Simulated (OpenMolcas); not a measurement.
# A workflow on CH2NOSn (SMILES O=C=[N][SnH2]), part 2 of 2

OpenMolcas 26.06.

## (5) All runs side by side

```tsv
run	level	task	active rule	partner	energy (Eh)	dipole moment (D) of the reference	wall time
1	ROHF/ANO-R1 (sfX2C, RICD fitting)	energy	–	base	-6342.305560	3.99	17 s
2	CASSCF(5,6)/ANO-R1 (sfX2C, RICD fitting, 4 states averaged)	excited	frontier window	base	-6342.341578	5.24	20 s
3	CASSCF(5,6)/ANO-R1 (sfX2C, RICD fitting, root 2, 4 states averaged)	gradient	frontier window	base	-6342.187608	–	26 s
4	CASPT2[IPEA 0](5,6)/ANO-R1 (sfX2C, RICD fitting, ipea shift 0 Eh, pt2 variant XDW, real shift 0.3 Eh, 4 states averaged)	excited	frontier window	base	-6343.190383	5.24	19 s
5	MC-PDFT[trevPBE](5,6)/ANO-R1 (sfX2C, RICD fitting, 4 states averaged)	excited	frontier window	base	-6345.713085	–	17 s
6	MC-PDFT[tOreLYP](5,6)/ANO-R1 (sfX2C, RICD fitting)	energy	frontier window	rattled	-6347.582010	7.68	23 s
7	RASSCF(5,6)/ANO-R1 (sfX2C, RICD fitting, 4 states averaged)	excited	frontier window	base	-6342.341579	5.24	14 s
8	SC-NEVPT2(5,6)/ANO-R1 (sfX2C, RICD fitting, pt2 variant QD-SC-NEVPT2, 4 states averaged)	excited	frontier window	base	-6343.183168	5.24	16 s
9	CASPT2[IPEA 0](5,6)/ANO-R1 (sfX2C, RICD fitting, ipea shift 0 Eh, pt2 variant XDW, real shift 0.2 Eh, 4 states averaged)	excited	frontier window	base	-6343.192459	5.24	22 s
```

## (6) What came out

This closing draws on all 2 parts.

| quantity | value |
| --- | --- |
| run 9, CASPT2[IPEA 0](5,6)/ANO-R1: energy of the lowest of 4 roots | -6343.19246 Eh |
| run 9, CASPT2[IPEA 0](5,6)/ANO-R1: dipole moment (CASSCF density) | 5.24 D |
| run 9, CASPT2[IPEA 0](5,6)/ANO-R1: lowest excitation energy within this active space | 3.69 eV |

All runs together took 2.9 min, the longest 26 s.

Hardware used for the timed runs behind this: one thread of Intel Xeon 6975P-C (Granite Rapids). The hosts were shared with other jobs.
